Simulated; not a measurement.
# Ga2SeS: one candidate of a structure search

Aim: relax a trial structure of Ga2SeS and see where it ends.

Method: DFT PBE, scalar-relativistic, plane waves, PAW.

2 further runs of the same task are left out: 2 that didn't finish.

### Step 1. The structure to begin with

Symmetry: P4/mmm, No. 123, tetragonal system. Conventional cell: a = 4.842 Å, b = 4.842 Å, c = 3.875 Å, α = 90.00°, β = 90.00°, γ = 90.00°. Around Ga (site symmetry mmm) lie 2 Se at 2.42 Å and 2 S at 2.42 Å. Se (site symmetry 4/mmm) has 4 Ga at 2.42 Å as nearest neighbours. Around S (site symmetry 4/mmm) lie 4 Ga at 2.42 Å.

As a file:

```xyz
4
Lattice="4.8420 0.0000 0.0000 0.0000 4.8420 0.0000 0.0000 0.0000 3.8749" Properties=species:S:1:pos:R:3 pbc="T T T"
Ga    2.4210    0.0000    1.9375
Ga    0.0000    2.4210    1.9375
Se    0.0000    0.0000    1.9375
S     2.4210    2.4210    1.9375
```

Recipe of the guess: random cell by space group and Wyckoff sites (P4/mmm, No. 123). Lengths come from tabulated atomic sizes and are only a guess.

### Step 2. A first look at the guess

input.yaml

```yaml
crystal:
  lattice:
    - [4.84201557, 0.0, 0.0]
    - [0.0, 4.84201557, 0.0]
    - [0.0, 0.0, 3.87490905]
  atoms:
    - { symbol: Ga, position: [0.5, 0.0, 0.5] }
    - { symbol: Ga, position: [0.0, 0.5, 0.5] }
    - { symbol: Se, position: [0.0, 0.0, 0.5] }
    - { symbol: S, position: [0.5, 0.5, 0.5] }
basis:
  ecutwfc: 420
kpoints:
  mp_grid: { grid: [4, 4, 4] }
hamiltonian:
  xc: pbe
scf:
  occupations: { method: gaussian, width: 0.1 }
  lower_state_search: "off"
output:
  forces: true
  stress: true
  eigenvalues: true
```

On the command line:

```bash
$ dft run input.yaml --threads 1 --pin off --max-ram 2560MiB --backend cpu --events-out ev --progress --plain --runs-dir out
```

Standard output (excerpt; [...] marks lines left out):

```text
Warning: RAYON_NUM_THREADS=1 ignored (pool sized by the plan → 1); use --threads N
[...]
Pseudopotentials: kind: paw
Pseudopotential: Ga, paw, valence charge 13, recommended cutoff 420 eV (normal), Ga.paw
Pseudopotential: Se, paw, valence charge 16, recommended cutoff 420 eV (normal), Se.paw
Pseudopotential: S, paw, valence charge 6, recommended cutoff 420 eV (normal), S.paw
Functional definition: PBE
[...]
Crystal: 4 atoms, lattice volume = 90.848 Å³
Basis set: ecut = 420 eV, 1785 PW (Γ), exchange–correlation on 72×72×54 points (8 copies of the dense FFT grid, shifted against one another)
Bands: 29, of which v1, the nominal top of the filled ones, is band 24 counted from 1 (23 counted from 0)
Symmetry: 16 space group operations
Space group: P4/mmm (ITA 123), of the structure as read, at distance tolerance 4.5e-5 Å
k-points: 18 of 64
[...]
SCF iter   1: F=—  HF=-13937.309301 eV  |F-HF|=—  |Δ(HF+E_count)|=         —  Δρ=5.79e-3  dr2=6.37e-2  ethr=1.77e-3  ⟨swp⟩=5.7  Hψ=2274  notcnv=0
[...]
SCF iter   7: F=-13937.287272 eV  HF=-13937.287272 eV  |F-HF|=1.24e-8  |Δ(HF+E_count)|=   2.49e-7  Δρ=4.10e-6  dr2=2.13e-8  ethr=2.08e-10  ⟨swp⟩=6.8  Hψ=2577  notcnv=0
[...]
SCF converged after 7 iterations
Free energy (F): -13937.287272 eV
[...]
E sigma→0 (E₀):  -13937.282063 eV
Entropy (-TS):   -0.010418 eV (-2.604 meV/atom)
Fermi energy:    7.988553 eV
[...]
--- Forces (eV/Å), atoms counted from 1 ---
  atom   1  Ga     0.00000000    -0.00000000     0.00000000
  atom   2  Ga     0.00000000    -0.00000000     0.00000000
  atom   3  Se    -0.00000000     0.00000000     0.00000000
  atom   4  S      0.00000000     0.00000000     0.00000000
[...]
--- Stress (GPa, compression-positive) ---
       11.552430       0.000000       0.000000
        0.000000      11.552430       0.000000
        0.000000       0.000000      -0.672505
  P = ⅓ Tr σ = 7.4775 GPa (74.775 kbar)
--- Band table (eV; the first three rows and the last of 18) ---
[...]
```

Wall time 1.8 s (1 thread of Intel Xeon 6975P-C (Granite Rapids), shared host); peak memory 0.41 GiB.

Read-out: pressure 7.5 GPa, largest force 0.00 eV/Å, gap on this mesh none (metal). A guess like this is first relaxed loosely on the coarse mesh.

### Step 3. Coarse relaxation

Edit input.yaml of step 2 so:

```diff
@@ -23 +23,6 @@
   eigenvalues: true
+relax:
+  adjacent_minimum: "off"
+  f_tol: 0.04
+  max_steps: 70
+  cell: { stress_tol: 0.4 }
```

On the command line:

```bash
$ dft run input.yaml --threads 1 --pin off --max-ram 2560MiB --backend cpu --events-out ev --progress --plain --runs-dir out
```

Standard output:

```text
Warning: RAYON_NUM_THREADS=1 ignored (pool sized by the plan → 1); use --threads N
Engine: dft, x86_64-unknown-linux-gnu
[... 5 set-up lines as earlier in the session ...]
  parameter kappa = 0.804
  parameter beta = 0.06672455060314922
  exchange = pbe_x(kappa = kappa, mu = beta*pi^2/3)
  correlation = pbe_c(beta = beta)
Crystal: 4 atoms, lattice volume = 90.848 Å³
Basis set: ecut = 420 eV, 1785 PW (Γ), exchange–correlation on 72×72×54 points (8 copies of the dense FFT grid, shifted against one another)
Bands: 29, of which v1, the nominal top of the filled ones, is band 24 counted from 1 (23 counted from 0)
[... 2 set-up lines as earlier in the session ...]
k-points: 18 of 64
Non-local potential: Ga, projectors of the file, l = 0: 2, l = 1: 2, l = 2: 3, l = 3: 1
Non-local potential: Se, projectors of the file, l = 0: 2, l = 1: 2, l = 2: 3, l = 3: 1
Non-local potential: S, projectors of the file, l = 0: 2, l = 1: 2, l = 2: 2
PAW form: soft (Blöchl's): semilocal exchange-correlation on the pseudo side does not see the compensation charge
PAW one-centre angular grid: Ga, 590 points (default); XC on 64 Gauss nodes
PAW one-centre angular grid: Se, 590 points (default); XC on 64 Gauss nodes
PAW one-centre angular grid: S, 110 points (default); XC on 64 Gauss nodes
Initial density: superposition of atomic densities (neutral atoms: chi_scale 0, normalization atom), corrected by the library's trained network
Initial wavefunctions: pseudopotential atomic-orbital guess
Functional: x = pbe(κ = 0.804, μ = 0.2195149727645171), c = pbe(β = 0.06672455060314922)
SCF iter   1: F=—  HF=-13937.309301 eV  |F-HF|=—  |Δ(HF+E_count)|=         —  Δρ=5.79e-3  dr2=6.37e-2  ethr=1.77e-3  ⟨swp⟩=5.7  Hψ=2274  notcnv=0
preconditioner: auto → LDOS  [metal: Δε(μ)=0.057 eV  Ē_g=14.278 eV  σ=0.100 eV  W_gap=0.30  n_scr=26 (ndim 8)  ℏωp=24.0 eV  f_vac=0.080  D(μ)=1.67/eV (n_scr^D=6)  β→1.0]
SCF iter   2: F=—  HF=-13937.287855 eV  |F-HF|=—  |Δ(HF+E_count)|=   2.14e-2  Δρ=2.65e-3  dr2=5.32e-3  ethr=1.33e-4  ⟨swp⟩=2.0  Hψ=1034  notcnv=0  defer=8
SCF iter   3: F=—  HF=-13937.289432 eV  |F-HF|=—  |Δ(HF+E_count)|=   1.58e-3  Δρ=2.00e-3  dr2=2.54e-3  ethr=1.11e-5  ⟨swp⟩=2.1  Hψ=903  notcnv=0  defer=8
SCF iter   4: F=—  HF=-13937.287269 eV  |F-HF|=—  |Δ(HF+E_count)|=   2.16e-3  Δρ=4.88e-4  dr2=3.19e-4  ethr=5.29e-6  ⟨swp⟩=2.0  Hψ=816  notcnv=0  defer=8
SCF iter   5: F=—  HF=-13937.287230 eV  |F-HF|=—  |Δ(HF+E_count)|=   3.91e-5  Δρ=1.36e-4  dr2=2.50e-5  ethr=6.65e-7  ⟨swp⟩=2.0  Hψ=853  notcnv=0  defer=8
SCF iter   6: F=—  HF=-13937.287272 eV  |F-HF|=—  |Δ(HF+E_count)|=   4.19e-5  Δρ=1.92e-5  dr2=4.17e-7  ethr=5.22e-8  ⟨swp⟩=2.0  Hψ=860  notcnv=0  defer=8
SCF iter   7: F=-13937.287272 eV  HF=-13937.287272 eV  |F-HF|=1.24e-8  |Δ(HF+E_count)|=   2.49e-7  Δρ=4.10e-6  dr2=2.13e-8  ethr=2.08e-10  ⟨swp⟩=6.8  Hψ=2577  notcnv=0
SCF 1 converged in 7 iterations: F = -13937.287272 eV  dr2 = 2.13e-8
relax step   1: F+E_penalty+E_count = -13937.28727215 eV  Δ(F+E_penalty+E_count) = +0.000e0 eV  max|allowed force component| = 1.760e-29 eV/Å  Δτ_max = 0.0000 Å  P = +7.477 GPa  Ω = 90.848 Å³  (7 SCF iters, dr2 threshold 1.00e-7 eV, accepted)
Crystal: 4 atoms, lattice volume = 94.625 Å³
Basis set: ecut = 420 eV, 1881 PW (Γ), exchange–correlation on 72×72×54 points (8 copies of the dense FFT grid, shifted against one another)
Initial density: handed on by an earlier stage of this run
Initial wavefunctions: those handed on with the density
iter 1 solved again at ethr=1.57e-5 eV; its pass at ethr=3.10e-3 eV (dr2=7.54e-3 eV) is discarded
SCF iter   1: F=—  HF=-13937.556583 eV  |F-HF|=—  |Δ(HF+E_count)|=         —  Δρ=2.79e-3  dr2=7.94e-3  ethr=1.57e-5  ⟨swp⟩=1.8  Hψ=3098  notcnv=0
preconditioner: auto → LDOS  [metal: Δε(μ)=0.047 eV  Ē_g=14.075 eV  σ=0.100 eV  W_gap=0.26  n_scr=26 (ndim 8)  ℏωp=23.5 eV  f_vac=0.049  D(μ)=2.73/eV (n_scr^D=18)  β→1.0]
SCF iter   2: F=—  HF=-13937.554939 eV  |F-HF|=—  |Δ(HF+E_count)|=   1.64e-3  Δρ=6.92e-4  dr2=6.84e-4  ethr=1.57e-5  ⟨swp⟩=2.0  Hψ=685  notcnv=0
SCF iter   3: F=—  HF=-13937.554839 eV  |F-HF|=—  |Δ(HF+E_count)|=   1.01e-4  Δρ=1.96e-4  dr2=8.27e-5  ethr=1.43e-6  ⟨swp⟩=2.0  Hψ=957  notcnv=0
SCF iter   4: F=—  HF=-13937.554888 eV  |F-HF|=—  |Δ(HF+E_count)|=   4.98e-5  Δρ=1.90e-4  dr2=3.46e-5  ethr=1.72e-7  ⟨swp⟩=2.0  Hψ=955  notcnv=0
SCF iter   5: F=—  HF=-13937.554867 eV  |F-HF|=—  |Δ(HF+E_count)|=   2.10e-5  Δρ=4.09e-5  dr2=3.76e-6  ethr=7.21e-8  ⟨swp⟩=2.0  Hψ=950  notcnv=0
SCF iter   6: F=-13937.554867 eV  HF=-13937.554867 eV  |F-HF|=2.51e-7  |Δ(HF+E_count)|=   6.76e-7  Δρ=2.00e-5  dr2=2.86e-7  ethr=8.33e-10  ⟨swp⟩=4.8  Hψ=2776  notcnv=0
SCF 2 converged in 6 iterations: F = -13937.554867 eV  dr2 = 2.86e-7
relax step   2: F+E_penalty+E_count = -13937.55486655 eV  Δ(F+E_penalty+E_count) = -2.676e-1 eV  max|allowed force component| = 4.930e-30 eV/Å  Δτ_max = 0.0000 Å  P = +2.895 GPa  Ω = 94.625 Å³  energy of the carried Pulay correction = -6.879e-4 eV  (6 SCF iters, dr2 threshold 4.00e-7 eV, accepted)
Crystal: 4 atoms, lattice volume = 100.419 Å³
Basis set: ecut = 420 eV, 1985 PW (Γ), exchange–correlation on 72×72×54 points (8 copies of the dense FFT grid, shifted against one another)
iter 1 solved again at ethr=4.34e-5 eV; its pass at ethr=3.10e-3 eV (dr2=2.08e-2 eV) is discarded
SCF iter   1: F=—  HF=-13937.636370 eV  |F-HF|=—  |Δ(HF+E_count)|=         —  Δρ=3.43e-3  dr2=2.05e-2  ethr=4.34e-5  ⟨swp⟩=2.0  Hψ=2922  notcnv=0
preconditioner: auto → LDOS  [metal: Δε(μ)=0.036 eV  Ē_g=13.853 eV  σ=0.100 eV  W_gap=0.20  n_scr=26 (ndim 8)  ℏωp=22.8 eV  f_vac=0.079  D(μ)=2.97/eV (n_scr^D=18)  β→1.0]
SCF iter   2: F=—  HF=-13937.631444 eV  |F-HF|=—  |Δ(HF+E_count)|=   4.93e-3  Δρ=8.93e-4  dr2=1.28e-3  ethr=4.27e-5  ⟨swp⟩=2.2  Hψ=709  notcnv=0
SCF iter   3: F=—  HF=-13937.631717 eV  |F-HF|=—  |Δ(HF+E_count)|=   2.73e-4  Δρ=2.91e-4  dr2=2.16e-4  ethr=2.67e-6  ⟨swp⟩=2.0  Hψ=947  notcnv=0
SCF iter   4: F=—  HF=-13937.631798 eV  |F-HF|=—  |Δ(HF+E_count)|=   8.10e-5  Δρ=1.21e-4  dr2=1.87e-5  ethr=4.49e-7  ⟨swp⟩=2.0  Hψ=958  notcnv=0
SCF iter   5: F=—  HF=-13937.631777 eV  |F-HF|=—  |Δ(HF+E_count)|=   2.13e-5  Δρ=5.38e-5  dr2=2.38e-6  ethr=3.90e-8  ⟨swp⟩=2.1  Hψ=957  notcnv=0
SCF iter   6: F=—  HF=-13937.631778 eV  |F-HF|=—  |Δ(HF+E_count)|=   1.48e-6  Δρ=2.53e-5  dr2=4.27e-7  ethr=8.33e-10  ⟨swp⟩=7.3  Hψ=2706  notcnv=0
SCF iter   7: F=-13937.631778 eV  HF=-13937.631778 eV  |F-HF|=6.52e-8  |Δ(HF+E_count)|=   8.05e-8  Δρ=5.44e-6  dr2=3.88e-8  ethr=8.33e-10  ⟨swp⟩=5.9  Hψ=2351  notcnv=0
SCF 3 converged in 7 iterations: F = -13937.631778 eV  dr2 = 3.88e-8
relax step   3: F+E_penalty+E_count = -13937.63177806 eV  Δ(F+E_penalty+E_count) = -7.691e-2 eV  max|allowed force component| = 1.440e-29 eV/Å  Δτ_max = 0.0000 Å  P = +1.685 GPa  Ω = 100.419 Å³  energy of the carried Pulay correction = -1.687e-3 eV  (7 SCF iters, dr2 threshold 4.00e-7 eV, accepted)
[... from here on, the SCF cycles and remarks between the steps are left out ...]
relax step   4: F+E_penalty+E_count = -13937.70122789 eV  Δ(F+E_penalty+E_count) = -6.945e-2 eV  max|allowed force component| = 9.735e-29 eV/Å  Δτ_max = 0.0000 Å  P = +0.068 GPa  Ω = 109.260 Å³  energy of the carried Pulay correction = -3.099e-3 eV  (6 SCF iters, dr2 threshold 4.00e-7 eV, accepted)
relax step   5: F+E_penalty+E_count = -13937.72413374 eV  Δ(F+E_penalty+E_count) = -2.291e-2 eV  max|allowed force component| = 4.684e-30 eV/Å  Δτ_max = 0.0000 Å  P = -0.150 GPa  Ω = 112.972 Å³  energy of the carried Pulay correction = -3.655e-3 eV  (6 SCF iters, dr2 threshold 4.00e-7 eV, accepted)
relax step   6: F+E_penalty+E_count = -13937.74055510 eV  Δ(F+E_penalty+E_count) = -1.642e-2 eV  max|allowed force component| = 4.782e-30 eV/Å  Δτ_max = 0.0000 Å  P = +0.293 GPa  Ω = 117.093 Å³  energy of the carried Pulay correction = -4.248e-3 eV  (6 SCF iters, dr2 threshold 4.00e-7 eV, accepted)
relax step   7: F+E_penalty+E_count = -13937.74196967 eV  Δ(F+E_penalty+E_count) = -1.415e-3 eV  max|allowed force component| = 4.487e-30 eV/Å  Δτ_max = 0.0000 Å  P = +0.034 GPa  Ω = 119.499 Å³  energy of the carried Pulay correction = -4.584e-3 eV  (7 SCF iters, accepted)
relax step   8: F+E_penalty+E_count = -13937.76143525 eV  Δ(F+E_penalty+E_count) = -1.947e-2 eV  max|allowed force component| = 4.881e-30 eV/Å  Δτ_max = 0.0000 Å  P = +0.356 GPa  Ω = 119.499 Å³  stress off target by 6.02e-1 GPa  SCF on the basis re-selected at this cell (its energy is not comparable with the rows above)  (7 SCF iters)
relax step   9: F+E_penalty+E_count = -13937.77650042 eV  Δ(F+E_penalty+E_count) = -1.507e-2 eV  max|allowed force component| = 4.733e-30 eV/Å  Δτ_max = 0.0000 Å  P = -0.010 GPa  Ω = 125.182 Å³  energy of the carried Pulay correction = -7.683e-4 eV  (6 SCF iters, dr2 threshold 4.00e-7 eV, accepted)
relax step  10: F+E_penalty+E_count = -13937.78652222 eV  Δ(F+E_penalty+E_count) = -1.002e-2 eV  max|allowed force component| = 1.893e-29 eV/Å  Δτ_max = 0.0000 Å  P = -0.011 GPa  Ω = 130.240 Å³  energy of the carried Pulay correction = -1.606e-3 eV  (6 SCF iters, dr2 threshold 4.00e-7 eV, accepted)
relax step  11: F+E_penalty+E_count = -13937.79019353 eV  Δ(F+E_penalty+E_count) = -3.671e-3 eV  max|allowed force component| = 6.903e-30 eV/Å  Δτ_max = 0.0000 Å  P = -0.000 GPa  Ω = 135.171 Å³  energy of the carried Pulay correction = -2.583e-3 eV  (8 SCF iters, accepted)
Basis set: ecut = 420 eV, 2657 PW (Γ), exchange–correlation on 72×72×72 points (8 copies of the dense FFT grid, shifted against one another)
iter 1 solved again at ethr=9.48e-7 eV; its pass at ethr=3.10e-3 eV (dr2=4.55e-4 eV) is discarded
SCF iter   1: F=—  HF=-13937.761795 eV  |F-HF|=—  |Δ(HF+E_count)|=         —  Δρ=1.27e-3  dr2=3.51e-4  ethr=9.48e-7  ⟨swp⟩=2.2  Hψ=3145  notcnv=0
preconditioner: auto → LDOS  [metal: Δε(μ)=0.096 eV  Ē_g=13.493 eV  σ=0.100 eV  W_gap=0.42  n_scr=26 (ndim 8)  ℏωp=19.7 eV  f_vac=0.309  D(μ)=2.11/eV (n_scr^D=6)  β→1.0]
SCF iter   2: F=—  HF=-13937.794036 eV  |F-HF|=—  |Δ(HF+E_count)|=   3.22e-2  Δρ=2.88e-4  dr2=2.66e-4  ethr=7.31e-7  ⟨swp⟩=3.0  Hψ=913  notcnv=0
SCF iter   3: F=—  HF=-13937.793121 eV  |F-HF|=—  |Δ(HF+E_count)|=   9.14e-4  Δρ=1.63e-4  dr2=5.85e-5  ethr=5.53e-7  ⟨swp⟩=2.0  Hψ=580  notcnv=0
SCF iter   4: F=—  HF=-13937.794159 eV  |F-HF|=—  |Δ(HF+E_count)|=   1.04e-3  Δρ=5.49e-5  dr2=3.17e-6  ethr=1.22e-7  ⟨swp⟩=2.1  Hψ=707  notcnv=0
SCF iter   5: F=—  HF=-13937.794200 eV  |F-HF|=—  |Δ(HF+E_count)|=   4.13e-5  Δρ=2.10e-5  dr2=4.06e-7  ethr=6.60e-9  ⟨swp⟩=2.0  Hψ=863  notcnv=0
SCF iter   6: F=—  HF=-13937.794205 eV  |F-HF|=—  |Δ(HF+E_count)|=   5.03e-6  Δρ=3.58e-6  dr2=2.72e-8  ethr=8.46e-10  ⟨swp⟩=2.0  Hψ=847  notcnv=0
SCF iter   7: F=—  HF=-13937.794205 eV  |F-HF|=—  |Δ(HF+E_count)|=   8.64e-8  Δρ=1.17e-6  dr2=4.67e-9  ethr=5.67e-11  ⟨swp⟩=2.0  Hψ=857  notcnv=0
SCF iter   8: F=-13937.794205 eV  HF=-13937.794205 eV  |F-HF|=1.87e-10  |Δ(HF+E_count)|=  7.62e-10  Δρ=2.36e-7  dr2=1.13e-10  ethr=5.33e-12  ⟨swp⟩=4.1  Hψ=1867  notcnv=0
SCF 12 converged in 8 iterations: F = -13937.794205 eV  dr2 = 1.13e-10
relax step  12: F+E_penalty+E_count = -13937.79420539 eV  Δ(F+E_penalty+E_count) = -4.012e-3 eV  max|allowed force component| = 7.297e-30 eV/Å  Δτ_max = 0.0000 Å  P = +0.032 GPa  Ω = 135.171 Å³  stress off target by 1.49e-1 GPa  SCF on the basis re-selected at this cell (its energy is not comparable with the rows above)  (8 SCF iters)
basis re-selected at this cell: Δ(F+E_penalty+E_count) = -4.012e-3 eV, ΔP = +0.032 GPa vs the last step (what re-selecting the basis moved, of the pressure what is left beyond the Pulay correction that the steps carried, after the strain that the cell walked since its last selection, with what the two solves' SCF thresholds leave and, on support functions, any second-order correction that the steps lacked; it is no measure of the basis error at this ecutwfc). The dense FFT grid was sized anew with the basis: this SCF ran on 36×36×36 points, the steps before it on 36×36×30, so part of this shift can come from that change (see relax.cell in the input reference). This SCF's stress stands 1.49e-1 GPa from its target on what of the cell is left free (relax.cell.stress_tol is 4.00e-1 GPa) and its largest allowed force component is 7.30e-30 eV/Å (relax.f_tol is 4.00e-2 eV/Å): within both
SCF converged after 8 iterations
Free energy (F): -13937.794205 eV
Harris-Foulkes:  -13937.794205 eV  (|F-HF|=1.87e-10)
Internal energy: -13937.783260 eV  (E = F + TS)
E sigma→0 (E₀):  -13937.788732 eV
Entropy (-TS):   -0.010946 eV (-2.736 meV/atom)
Fermi energy:    3.752174 eV
--- Per-component energies (eV) ---
  E_band       = -710.548113
  E_kinetic    = 450.698212
  E_local      = -8820.849879  (includes V_loc(G=0)·N_el)
  E_nonlocal   = 279.433109
  E_hartree    = 4139.218364
  E_xc         = -337.618451
  E_vxc        = -298.290583  (∫ρ·V_xc dr)
  E_paw        = -6484.100602  (= ΣΔE_a)
  E_vpaw       = -599.974622  (= ΣTr[D̂ρ^β])
  E_aug_tail   = -0.000859  (compensation charges beyond the density's cutoff)
  E_ewald      = -3164.563154
  E_smearing   = -0.010946  (= −TS)
  E_closure    = 0.000000  (closes the sum)
  Σ components = -13937.794205   (vs F -13937.794205, Δ=0.00e0)
--- Forces (eV/Å), atoms counted from 1 ---
  atom   1  Ga     0.00000000     0.00000000     0.00000000
  atom   2  Ga     0.00000000     0.00000000     0.00000000
  atom   3  Se     0.00000000     0.00000000     0.00000000
  atom   4  S     -0.00000000     0.00000000     0.00000000
  max |Σ_I F_I| component: 8.68e-30 eV/Å
--- Stress (GPa, compression-positive) ---
       -0.026506       0.000000       0.000000
        0.000000      -0.026506       0.000000
        0.000000       0.000000       0.148822
  P = ⅓ Tr σ = 0.0319 GPa (0.319 kbar)
--- Band table (eV; the first three rows and the last of 18) ---
  k-point 0: bands = ["-44.2603", "-44.2564", "-44.1465", "-44.1465", "-44.1127", "-11.8607", "-11.7485", "-11.6233", "-11.5941", "-11.5941", "-11.5755", "-11.5755", "-11.5359", "-11.5227", "-11.4607", "-10.0272", "-8.2684", "-1.6944", "-1.6944", "-0.9425", "0.5642", "0.6730", "0.8981", "0.8981", "2.2278", "6.7790", "6.9451", "8.0519", "8.5707"]
  k-point 1: bands = ["-44.2603", "-44.2564", "-44.1465", "-44.1465", "-44.1127", "-11.8601", "-11.7481", "-11.6227", "-11.5943", "-11.5943", "-11.5756", "-11.5756", "-11.5359", "-11.5227", "-11.4607", "-10.0137", "-8.2617", "-1.6746", "-1.6746", "-0.8955", "0.2159", "0.7815", "0.9084", "0.9084", "2.0906", "6.4032", "6.9615", "8.6329", "8.8592"]
  k-point 2: bands = ["-44.2603", "-44.2564", "-44.1465", "-44.1465", "-44.1127", "-11.8595", "-11.7478", "-11.6221", "-11.5945", "-11.5945", "-11.5757", "-11.5757", "-11.5359", "-11.5226", "-11.4607", "-10.0000", "-8.2550", "-1.6546", "-1.6546", "-0.8465", "-0.0364", "0.8273", "0.9187", "0.9187", "1.9626", "5.9724", "6.8902", "8.5949", "8.5949"]
  k-point 17: bands = ["-44.2602", "-44.2564", "-44.1465", "-44.1465", "-44.1126", "-11.6555", "-11.6555", "-11.6046", "-11.5901", "-11.5827", "-11.5700", "-11.5668", "-11.5668", "-11.4982", "-11.4982", "-9.5800", "-9.0158", "-3.9469", "-3.9469", "1.3291", "1.3855", "2.2240", "2.2240", "4.2022", "4.2022", "6.2494", "6.2494", "6.3022", "6.5280"]
--- Relaxed structure (10 steps of the walk, 10 accepted, 2 SCFs on fresh bases) ---
  F+E_penalty+E_count = -13937.79420539 eV   max|allowed force component| = 7.297e-30 eV/Å   (the final SCF, on the basis selected at the relaxed cell)
  cell:  # Å, volume = 135.1714 Å³
    - [5.185258352269689, 1.5558102859910236e-34, 0.0]
    - [5.704637715300419e-34, 5.185258352269689, 0.0]
    - [0.0, 0.0, 5.027406507786827]
  atoms:
    - { symbol: Ga, position: [0.5, 1.8699236275815172e-36, 0.5] }
    - { symbol: Ga, position: [-1.695661497539501e-35, 0.5, 0.5] }
    - { symbol: Se, position: [8.37527738240516e-36, -8.618227197627621e-37, 0.5] }
    - { symbol: S, position: [0.5, 0.5, 0.5] }
```

Wall time 29 s (1 thread of Intel Xeon 6975P-C (Granite Rapids), shared host); peak memory 0.47 GiB.

Relaxation path:

| step | energy from step 1 (eV/cell) | largest force component (eV/Å) | pressure (GPa) | volume (Å³) |
| --- | --- | --- | --- | --- |
| 1 | 0.0000 | 0.0000 | 7.48 | 90.85 |
| 2 | -0.2676 | 0.0000 | 2.90 | 94.62 |
| 3 | -0.3445 | 0.0000 | 1.68 | 100.42 |
| 4 | -0.4140 | 0.0000 | 0.07 | 109.26 |
| 5 | -0.4369 | 0.0000 | -0.15 | 112.97 |
| 6 | -0.4533 | 0.0000 | 0.29 | 117.09 |
| 7 | -0.4547 | 0.0000 | 0.03 | 119.50 |
| 8 | -0.4742 | 0.0000 | 0.36 | 119.50 |
| 9 | -0.4892 | 0.0000 | -0.01 | 125.18 |
| 10 | -0.4993 | 0.0000 | -0.01 | 130.24 |
| 11 | -0.5029 | 0.0000 | 0.00 | 135.17 |
| 12 | -0.5069 | 0.0000 | 0.03 | 135.17 |

Step 1 is the start. Steps 8, 12 each repeat the geometry before them on a plane-wave basis chosen anew, so the energy can jump there without any move.

|  | before | after | change |
| --- | --- | --- | --- |
| a (Å) | 4.842 | 5.185 | +7.1 % |
| b (Å) | 4.842 | 5.185 | +7.1 % |
| c (Å) | 3.875 | 5.027 | +29.7 % |
| volume (Å³/atom) | 22.71 | 33.79 | +48.8 % |
| shortest distance (Å) | 2.421 | 2.593 | +7.1 % |
| space group (0.01 Å) | P4/mmm | P4/mmm | same |

The end holds layers, chains or molecules that no bond joins, and this functional has no dispersion term, so the space between them comes out too large.

The run keeps the 16 symmetry operations of the start, so it could not have lowered the symmetry.

(Part 1 of 2 ends here.)
